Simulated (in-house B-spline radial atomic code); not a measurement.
**Mc⁺: binding energies from hole states**

Wanted: ΔSCF binding energies of Mc⁺.

Program: in-house B-spline radial atomic code version 1. Level of theory: Dirac-Hartree-Fock, average of configuration, Fermi nucleus, basis-set limit. These are calculated values, not measurements, unless marked.

## Step 1: What is computed

```
element       : moscovium (Z = 115)
charge        : +1
electrons     : 114
configuration : [Rn] 5f14 6d10 7s2 7p2
Hamiltonian   : Dirac-Coulomb
nucleus       : Fermi, rms radius 6.104 fm
```

The outer shells:

[Rn] 5f14 6d10 7s2 7p2
```
[Rn] core
5f [↑↓][↑↓][↑↓][↑↓][↑↓][↑↓][↑↓]
6d [↑↓][↑↓][↑↓][↑↓][↑↓]
7s [↑↓]
7p [↑ ][↑ ][  ]
```

The boxes draw the filling by Hund's rule, which heavy ions in jj coupling don't follow; these runs average over all states of the configuration.

The configuration is taken from the isoelectronic series, and need not be the lowest at this charge.

The run's settings:

```ini
Z = 115
electrons = 114.0
configuration = [Rn] 5f14 6d10 7s2 7p2
hamiltonian = dirac
method = hf
spin_polarised = False
nucleus = fermi
rms_radius = 6.103572572549927
mass_number = 290
atomic_mass = 290.196235
speed_of_light = 137.035999084
```

This reference run was done before. Its total energy is -50948.034536 hartree, and its levels are (the highest eight at most):

| orbital | occupation | energy (eV) | <r> (bohr) |
| --- | --- | --- | --- |
| 5f5/2 | 6 | -140.14 | 0.6504 |
| 5f7/2 | 8 | -131.93 | 0.6652 |
| 6p3/2 | 4 | -97.793 | 1.144 |
| 6d3/2 | 4 | -39.035 | 1.406 |
| 6d5/2 | 6 | -33.969 | 1.501 |
| 7s1/2 | 2 | -30.487 | 2.055 |
| 7p1/2 | 0.666667 | -19.396 | 2.419 |
| 7p3/2 | 1.33333 | -12.598 | 3.231 |

## Step 2: The 3d5/2 hole

In configurations, a minus sign after the shell means j = l − 1/2 and a plus sign j = l + 1/2; the count of electrons follows.

The settings differ from step 1 so:

```diff
@@ -1,4 +1,4 @@
 Z = 115
-electrons = 114.0
-configuration = [Rn] 5f14 6d10 7s2 7p2
+electrons = 113.0
+configuration = 1s2 2s2 2p6 3s2 3p6 3d-4 3d+5 4s2 4p6 4d10 4f14 5s2 5p6 5d10 5f14 6s2 6p6 6d10 7s2 7p2
 hamiltonian = dirac
```

Main fields of the result record, rounded:

```text
{
  "status": "converged",
  "scf [iteration, energy, orbital gradient]": [
    [1, -50692.0842845, 4.55],
    [2, -50701.0981451, 0.265],
    [3, -50702.1370695, 0.134],
    [4, -50702.2007212, 0.0567],
    [5, -50702.208626, 0.0116],
    [6, -50702.2093576, 0.00134],
    [7, -50702.209386, 0.000508],
    [8, -50702.2093938, 3.59e-05],
    [9, -50702.2093938, 4.84e-06],
    [10, -50702.2093938, 5.82e-07]
  ],
  "energy [hartree]": {"total": -50702.2093938, "kinetic": 74790.9501807, "nuclear": -142451.79688, "coulomb": 17656.5112955, "exact_exchange": -697.873989979},
  "breit [hartree]": {"gaunt": 98.08736, "retardation": -9.781907, "frequency_dependence": -2.855083},
  "qed [hartree]": {"uehling": -38.04046, "wichmann_kroll": 2.434003},
  "recoil [hartree]": 0.04475555,
  "orbitals [hartree, bohr; first row names the columns]": [
    ["name", "occ", "eps", "<r>"],
    ["1s1/2", 2.0, -7614.5876, 0.0093174],
    ["2s1/2", 2.0, -1582.4248, 0.038154],
    ["2p1/2", 2.0, -1543.7219, 0.029331],
    ["2p3/2", 4.0, -1078.3206, 0.043237],
    ["3s1/2", 2.0, -434.30356, 0.10145],
    ["3p1/2", 2.0, -415.38436, 0.09347],
    ["3p3/2", 4.0, -300.7104, 0.11809],
    ["3d3/2", 4.0, -271.22842, 0.1005],
    ["3d5/2", 5.0, -252.34103, 0.10757],
    ["4s1/2", 2.0, -129.5576, 0.21727],
    ["4p1/2", 2.0, -120.02831, 0.21234],
    ["4p3/2", 4.0, -86.565817, 0.25595],
    ["4d3/2", 4.0, -71.699392, 0.24665],
    ["4d5/2", 6.0, -66.344504, 0.25781],
    ["4f5/2", 6.0, -46.926564, 0.23624],
    ["4f7/2", 8.0, -45.248556, 0.24183],
    ["5s1/2", 2.0, -36.395203, 0.42904],
    ["5p1/2", 2.0, -31.951302, 0.43443],
    ["5p3/2", 4.0, -22.186202, 0.51708],
    ["5d3/2", 4.0, -15.597379, 0.54176],
    ["5d5/2", 6.0, -14.183692, 0.56589],
    ["5f5/2", 6.0, -6.1299098, 0.63291],
    ["5f7/2", 8.0, -5.7908101, 0.6478],
    ["6s1/2", 2.0, -8.2986599, 0.86115],
    ["6p1/2", 2.0, -6.5385519, 0.90922],
    ["6p3/2", 4.0, -4.2264745, 1.1183],
    ["6d3/2", 4.0, -1.9878904, 1.345],
    ["6d5/2", 6.0, -1.778584, 1.4294],
    ["7s1/2", 2.0, -1.5513377, 1.9532],
    ["7p1/2", 0.66667, -1.109568, 2.2338],
    ["7p3/2", 1.3333, -0.79188081, 2.8587]
  ],
  "sum_r [bohr^k]": {"-1": 1239.893, "1": 59.41227, "2": 70.25649},
  "energy_minus_base [hartree]": 245.825142
}
```

Wall time 3.3 s (1 thread, shared host).

energy_minus_base is the energy less that of the reference run.

## Step 3: The 4s hole

The run's settings:

```ini
Z = 115
electrons = 113.0
configuration = 1s2 2s2 2p6 3s2 3p6 3d10 4s1 4p6 4d10 4f14 5s2 5p6 5d10 5f14 6s2 6p6 6d10 7s2 7p2
hamiltonian = dirac
method = hf
spin_polarised = False
nucleus = fermi
rms_radius = 6.103572572549927
mass_number = 290
atomic_mass = 290.196235
speed_of_light = 137.035999084
```

Main fields:

```text
{
  "status": "converged",
  "scf [iteration, energy, orbital gradient]": [
    [1, -50810.3363067, 4.52],
    [2, -50821.0889088, 0.314],
    [3, -50821.9916961, 0.142],
    [4, -50822.068623, 0.0593],
    [5, -50822.0787595, 0.014],
    [6, -50822.0796876, 0.00121],
    [7, -50822.0797115, 0.000449],
    [8, -50822.0797167, 5.13e-05],
    [9, -50822.0797167, 5.92e-06],
    [10, -50822.0797167, 6.5e-07]
  ],
  "energy [hartree]": {"total": -50822.0797167, "kinetic": 74755.9622922, "nuclear": -142620.288937, "coulomb": 17743.7178545, "exact_exchange": -701.470926211},
  "breit [hartree]": {"gaunt": 98.35692, "retardation": -9.832716, "frequency_dependence": -2.873045},
  "qed [hartree]": {"uehling": -37.8289, "wichmann_kroll": 2.421828},
  "recoil [hartree]": 0.04421554,
  "orbitals [hartree, bohr; first row names the columns]": [
    ["name", "occ", "eps", "<r>"],
    ["1s1/2", 2.0, -7611.6794, 0.0093171],
    ["2s1/2", 2.0, -1578.9475, 0.038161],
    ["2p1/2", 2.0, -1540.3316, 0.02933],
    ["2p3/2", 4.0, -1075.0846, 0.043256],
    ["3s1/2", 2.0, -432.05542, 0.1017],
    ["3p1/2", 2.0, -412.93065, 0.093653],
    ["3p3/2", 4.0, -299.09155, 0.11834],
    ["3d3/2", 4.0, -268.81957, 0.10084],
    ["3d5/2", 6.0, -250.15949, 0.10744],
    ["4s1/2", 1.0, -129.14858, 0.21849],
    ["4p1/2", 2.0, -119.10399, 0.21308],
    ["4p3/2", 4.0, -85.965162, 0.25698],
    ["4d3/2", 4.0, -71.18518, 0.24781],
    ["4d5/2", 6.0, -65.948368, 0.25929],
    ["4f5/2", 6.0, -46.494919, 0.23788],
    ["4f7/2", 8.0, -44.949888, 0.24315],
    ["5s1/2", 2.0, -36.268427, 0.42963],
    ["5p1/2", 2.0, -31.868934, 0.43538],
    ["5p3/2", 4.0, -22.128258, 0.51813],
    ["5d3/2", 4.0, -15.543442, 0.54322],
    ["5d5/2", 6.0, -14.149071, 0.56718],
    ["5f5/2", 6.0, -6.1048649, 0.6351],
    ["5f7/2", 8.0, -5.7869527, 0.64916],
    ["6s1/2", 2.0, -8.282516, 0.86249],
    ["6p1/2", 2.0, -6.5318109, 0.9104],
    ["6p3/2", 4.0, -4.2208587, 1.1198],
    ["6d3/2", 4.0, -1.9841636, 1.3475],
    ["6d5/2", 6.0, -1.7772864, 1.4312],
    ["7s1/2", 2.0, -1.5494886, 1.9554],
    ["7p1/2", 0.66667, -1.1094063, 2.2351],
    ["7p3/2", 1.3333, -0.7913729, 2.8609]
  ],
  "sum_r [bohr^k]": {"-1": 1241.351, "1": 59.43065, "2": 70.43055},
  "energy_minus_base [hartree]": 125.954819
}
```

It took 3.3 s on 1 thread, shared host.

## Step 4: The 4p1/2 hole

The run's settings:

```ini
Z = 115
electrons = 113.0
configuration = 1s2 2s2 2p6 3s2 3p6 3d10 4s2 4p-1 4p+4 4d10 4f14 5s2 5p6 5d10 5f14 6s2 6p6 6d10 7s2 7p2
hamiltonian = dirac
method = hf
spin_polarised = False
nucleus = fermi
rms_radius = 6.103572572549927
mass_number = 290
atomic_mass = 290.196235
speed_of_light = 137.035999084
```

Main fields:

```text
{
  "status": "converged",
  "scf [iteration, energy, orbital gradient]": [
    [1, -50820.0997476, 4.7],
    [2, -50830.7292393, 0.297],
    [3, -50831.6366294, 0.134],
    [4, -50831.7124142, 0.0578],
    [5, -50831.7223915, 0.0135],
    [6, -50831.7233019, 0.00122],
    [7, -50831.7233261, 0.000434],
    [8, -50831.7233314, 5.18e-05],
    [9, -50831.7233315, 5.88e-06],
    [10, -50831.7233315, 6.52e-07]
  ],
  "energy [hartree]": {"total": -50831.7233315, "kinetic": 74766.106509, "nuclear": -142635.220554, "coulomb": 17739.3028867, "exact_exchange": -701.912172965},
  "breit [hartree]": {"gaunt": 98.14463, "retardation": -9.827277, "frequency_dependence": -2.889662},
  "qed [hartree]": {"uehling": -37.95759, "wichmann_kroll": 2.427819},
  "recoil [hartree]": 0.04479758,
  "orbitals [hartree, bohr; first row names the columns]": [
    ["name", "occ", "eps", "<r>"],
    ["1s1/2", 2.0, -7612.2231, 0.0093168],
    ["2s1/2", 2.0, -1579.2535, 0.038155],
    ["2p1/2", 2.0, -1540.3993, 0.029333],
    ["2p3/2", 4.0, -1075.2765, 0.043253],
    ["3s1/2", 2.0, -432.28857, 0.10161],
    ["3p1/2", 2.0, -412.85405, 0.09373],
    ["3p3/2", 4.0, -299.20179, 0.11834],
    ["3d3/2", 4.0, -268.85968, 0.10082],
    ["3d5/2", 6.0, -250.24968, 0.10744],
    ["4s1/2", 2.0, -128.72479, 0.21792],
    ["4p1/2", 1.0, -119.58309, 0.21369],
    ["4p3/2", 4.0, -86.188983, 0.25675],
    ["4d3/2", 4.0, -70.98802, 0.24799],
    ["4d5/2", 6.0, -66.038098, 0.25915],
    ["4f5/2", 6.0, -46.437873, 0.23787],
    ["4f7/2", 8.0, -45.000112, 0.24306],
    ["5s1/2", 2.0, -36.322056, 0.42981],
    ["5p1/2", 2.0, -31.811836, 0.43515],
    ["5p3/2", 4.0, -22.149791, 0.51795],
    ["5d3/2", 4.0, -15.526298, 0.54336],
    ["5d5/2", 6.0, -14.157403, 0.56704],
    ["5f5/2", 6.0, -6.1011802, 0.63515],
    ["5f7/2", 8.0, -5.788971, 0.64903],
    ["6s1/2", 2.0, -8.2929549, 0.86203],
    ["6p1/2", 2.0, -6.5197491, 0.91103],
    ["6p3/2", 4.0, -4.2243252, 1.1193],
    ["6d3/2", 4.0, -1.9814251, 1.3483],
    ["6d5/2", 6.0, -1.7779764, 1.4308],
    ["7s1/2", 2.0, -1.5512352, 1.954],
    ["7p1/2", 0.66667, -1.1077107, 2.2372],
    ["7p3/2", 1.3333, -0.79165215, 2.8599]
  ],
  "sum_r [bohr^k]": {"-1": 1241.486, "1": 59.42798, "2": 70.41268},
  "energy_minus_base [hartree]": 116.311205
}
```

It took 3.2 s on 1 thread, shared host.

## Step 5: The 4p3/2 hole

The run's settings:

```ini
Z = 115
electrons = 113.0
configuration = 1s2 2s2 2p6 3s2 3p6 3d10 4s2 4p-2 4p+3 4d10 4f14 5s2 5p6 5d10 5f14 6s2 6p6 6d10 7s2 7p2
hamiltonian = dirac
method = hf
spin_polarised = False
nucleus = fermi
rms_radius = 6.103572572549927
mass_number = 290
atomic_mass = 290.196235
speed_of_light = 137.035999084
```

Main fields:

```text
{
  "status": "converged",
  "scf [iteration, energy, orbital gradient]": [
    [1, -50852.536987, 4.53],
    [2, -50863.5742566, 0.338],
    [3, -50864.4506897, 0.15],
    [4, -50864.5304918, 0.0622],
    [5, -50864.5410917, 0.014],
    [6, -50864.5420638, 0.00116],
    [7, -50864.542086, 0.000409],
    [8, -50864.5420907, 5.14e-05],
    [9, -50864.5420907, 6.09e-06],
    [10, -50864.5420907, 6.47e-07]
  ],
  "energy [hartree]": {"total": -50864.5420907, "kinetic": 74922.7152601, "nuclear": -142847.058165, "coulomb": 17763.3407574, "exact_exchange": -703.539943636},
  "breit [hartree]": {"gaunt": 98.46658, "retardation": -9.833463, "frequency_dependence": -2.822961},
  "qed [hartree]": {"uehling": -38.02611, "wichmann_kroll": 2.432962},
  "recoil [hartree]": 0.04433867,
  "orbitals [hartree, bohr; first row names the columns]": [
    ["name", "occ", "eps", "<r>"],
    ["1s1/2", 2.0, -7610.9466, 0.0093172],
    ["2s1/2", 2.0, -1578.5335, 0.038159],
    ["2p1/2", 2.0, -1539.8117, 0.029331],
    ["2p3/2", 4.0, -1074.5669, 0.043261],
    ["3s1/2", 2.0, -431.76109, 0.10164],
    ["3p1/2", 2.0, -412.53185, 0.093664],
    ["3p3/2", 4.0, -298.67052, 0.11849],
    ["3d3/2", 4.0, -268.41939, 0.10087],
    ["3d5/2", 6.0, -249.75066, 0.10748],
    ["4s1/2", 2.0, -128.55015, 0.21793],
    ["4p1/2", 2.0, -119.15067, 0.21317],
    ["4p3/2", 3.0, -86.063401, 0.25782],
    ["4d3/2", 4.0, -71.070488, 0.24802],
    ["4d5/2", 6.0, -65.711014, 0.25954],
    ["4f5/2", 6.0, -46.321729, 0.23831],
    ["4f7/2", 8.0, -44.742996, 0.24358],
    ["5s1/2", 2.0, -36.279757, 0.43027],
    ["5p1/2", 2.0, -31.846772, 0.43572],
    ["5p3/2", 4.0, -22.10788, 0.51778],
    ["5d3/2", 4.0, -15.534921, 0.5436],
    ["5d5/2", 6.0, -14.136535, 0.56762],
    ["5f5/2", 6.0, -6.0952677, 0.63584],
    ["5f7/2", 8.0, -5.7761878, 0.64999],
    ["6s1/2", 2.0, -8.2894555, 0.86239],
    ["6p1/2", 2.0, -6.5305915, 0.91067],
    ["6p3/2", 4.0, -4.2183023, 1.1203],
    ["6d3/2", 4.0, -1.9837001, 1.3479],
    ["6d5/2", 6.0, -1.7762559, 1.4319],
    ["7s1/2", 2.0, -1.5510185, 1.9545],
    ["7p1/2", 0.66667, -1.1092379, 2.2353],
    ["7p3/2", 1.3333, -0.79096035, 2.8621]
  ],
  "sum_r [bohr^k]": {"-1": 1243.329, "1": 59.42677, "2": 70.46601},
  "energy_minus_base [hartree]": 83.4924453
}
```

It took 3.3 s on 1 thread, shared host.

## Step 6: The 4d3/2 hole

The run's settings:

```ini
Z = 115
electrons = 113.0
configuration = 1s2 2s2 2p6 3s2 3p6 3d10 4s2 4p6 4d-3 4d+6 4f14 5s2 5p6 5d10 5f14 6s2 6p6 6d10 7s2 7p2
hamiltonian = dirac
method = hf
spin_polarised = False
nucleus = fermi
rms_radius = 6.103572572549927
mass_number = 290
atomic_mass = 290.196235
speed_of_light = 137.035999084
```

Main fields:

```text
{
  "status": "converged",
  "scf [iteration, energy, orbital gradient]": [
    [1, -50867.6723449, 4.55],
    [2, -50878.6182346, 0.363],
    [3, -50879.5000103, 0.162],
    [4, -50879.5784669, 0.0667],
    [5, -50879.5889059, 0.0126],
    [6, -50879.5898546, 0.00116],
    [7, -50879.5898767, 0.000438],
    [8, -50879.5898816, 4.69e-05],
    [9, -50879.5898817, 6.28e-06],
    [10, -50879.5898817, 6.62e-07]
  ],
  "energy [hartree]": {"total": -50879.5898817, "kinetic": 74940.3704442, "nuclear": -142875.261388, "coulomb": 17759.5541136, "exact_exchange": -704.253051586},
  "breit [hartree]": {"gaunt": 98.55351, "retardation": -9.860918, "frequency_dependence": -2.866492},
  "qed [hartree]": {"uehling": -38.02643, "wichmann_kroll": 2.433106},
  "recoil [hartree]": 0.04441424,
  "orbitals [hartree, bohr; first row names the columns]": [
    ["name", "occ", "eps", "<r>"],
    ["1s1/2", 2.0, -7610.7887, 0.0093174],
    ["2s1/2", 2.0, -1578.6431, 0.03816],
    ["2p1/2", 2.0, -1539.7857, 0.029332],
    ["2p3/2", 4.0, -1074.7477, 0.043259],
    ["3s1/2", 2.0, -431.91305, 0.10163],
    ["3p1/2", 2.0, -412.61383, 0.093663],
    ["3p3/2", 4.0, -298.84708, 0.11838],
    ["3d3/2", 4.0, -268.44114, 0.10096],
    ["3d5/2", 6.0, -249.89722, 0.10746],
    ["4s1/2", 2.0, -128.78488, 0.21797],
    ["4p1/2", 2.0, -118.96822, 0.21312],
    ["4p3/2", 4.0, -86.087697, 0.25689],
    ["4d3/2", 3.0, -71.111904, 0.24906],
    ["4d5/2", 6.0, -65.924906, 0.2594],
    ["4f5/2", 6.0, -46.20556, 0.23817],
    ["4f7/2", 8.0, -44.843909, 0.24348],
    ["5s1/2", 2.0, -36.304871, 0.43006],
    ["5p1/2", 2.0, -31.828463, 0.43579],
    ["5p3/2", 4.0, -22.140744, 0.51822],
    ["5d3/2", 4.0, -15.504508, 0.543],
    ["5d5/2", 6.0, -14.149126, 0.56739],
    ["5f5/2", 6.0, -6.0906509, 0.63594],
    ["5f7/2", 8.0, -5.7806919, 0.6497],
    ["6s1/2", 2.0, -8.293083, 0.86218],
    ["6p1/2", 2.0, -6.5272322, 0.91078],
    ["6p3/2", 4.0, -4.2237685, 1.1196],
    ["6d3/2", 4.0, -1.9789735, 1.3493],
    ["6d5/2", 6.0, -1.7775191, 1.4312],
    ["7s1/2", 2.0, -1.5514318, 1.954],
    ["7p1/2", 0.66667, -1.1089672, 2.2357],
    ["7p3/2", 1.3333, -0.79157588, 2.8601]
  ],
  "sum_r [bohr^k]": {"-1": 1243.575, "1": 59.42463, "2": 70.44181},
  "energy_minus_base [hartree]": 68.4446543
}
```

Run time: 3.3 s. Hardware: 1 thread, shared host.

## Step 7: The 4d5/2 hole

The run's settings:

```ini
Z = 115
electrons = 113.0
configuration = 1s2 2s2 2p6 3s2 3p6 3d10 4s2 4p6 4d-4 4d+5 4f14 5s2 5p6 5d10 5f14 6s2 6p6 6d10 7s2 7p2
hamiltonian = dirac
method = hf
spin_polarised = False
nucleus = fermi
rms_radius = 6.103572572549927
mass_number = 290
atomic_mass = 290.196235
speed_of_light = 137.035999084
```

Main fields:

```text
{
  "status": "converged",
  "scf [iteration, energy, orbital gradient]": [
    [1, -50872.7222282, 4.56],
    [2, -50883.7724868, 0.371],
    [3, -50884.6465714, 0.165],
    [4, -50884.7261449, 0.0677],
    [5, -50884.7367355, 0.0131],
    [6, -50884.7377024, 0.00115],
    [7, -50884.737724, 0.000428],
    [8, -50884.7377287, 4.28e-05],
    [9, -50884.7377288, 6.11e-06],
    [10, -50884.7377288, 6.34e-07]
  ],
  "energy [hartree]": {"total": -50884.7377288, "kinetic": 74956.3554255, "nuclear": -142901.783218, "coulomb": 17765.2649816, "exact_exchange": -704.574917665},
  "breit [hartree]": {"gaunt": 98.62084, "retardation": -9.861692, "frequency_dependence": -2.862537},
  "qed [hartree]": {"uehling": -38.02562, "wichmann_kroll": 2.433059},
  "recoil [hartree]": 0.0444019,
  "orbitals [hartree, bohr; first row names the columns]": [
    ["name", "occ", "eps", "<r>"],
    ["1s1/2", 2.0, -7610.5528, 0.0093174],
    ["2s1/2", 2.0, -1578.452, 0.038161],
    ["2p1/2", 2.0, -1539.6438, 0.029335],
    ["2p3/2", 4.0, -1074.5148, 0.04326],
    ["3s1/2", 2.0, -431.79878, 0.10163],
    ["3p1/2", 2.0, -412.53286, 0.093664],
    ["3p3/2", 4.0, -298.72773, 0.11838],
    ["3d3/2", 4.0, -268.44099, 0.10086],
    ["3d5/2", 6.0, -249.72053, 0.10758],
    ["4s1/2", 2.0, -128.73114, 0.218],
    ["4p1/2", 2.0, -119.19854, 0.21321],
    ["4p3/2", 4.0, -85.911069, 0.25699],
    ["4d3/2", 4.0, -71.107521, 0.24802],
    ["4d5/2", 5.0, -65.856206, 0.26066],
    ["4f5/2", 6.0, -46.323618, 0.23832],
    ["4f7/2", 8.0, -44.675615, 0.24356],
    ["5s1/2", 2.0, -36.293989, 0.43016],
    ["5p1/2", 2.0, -31.850914, 0.43569],
    ["5p3/2", 4.0, -22.126911, 0.51841],
    ["5d3/2", 4.0, -15.536898, 0.5436],
    ["5d5/2", 6.0, -14.124197, 0.5668],
    ["5f5/2", 6.0, -6.0956224, 0.63585],
    ["5f7/2", 8.0, -5.7734627, 0.65015],
    ["6s1/2", 2.0, -8.2925446, 0.86226],
    ["6p1/2", 2.0, -6.5317416, 0.91061],
    ["6p3/2", 4.0, -4.2218275, 1.1199],
    ["6d3/2", 4.0, -1.9840427, 1.3478],
    ["6d5/2", 6.0, -1.7744803, 1.4326],
    ["7s1/2", 2.0, -1.5515144, 1.9541],
    ["7p1/2", 0.66667, -1.1093778, 2.2351],
    ["7p3/2", 1.3333, -0.79146265, 2.8606]
  ],
  "sum_r [bohr^k]": {"-1": 1243.805, "1": 59.42507, "2": 70.45794},
  "energy_minus_base [hartree]": 63.2968072
}
```

It took 3.3 s on 1 thread, shared host.

(Part 1 of 2 ends here.)
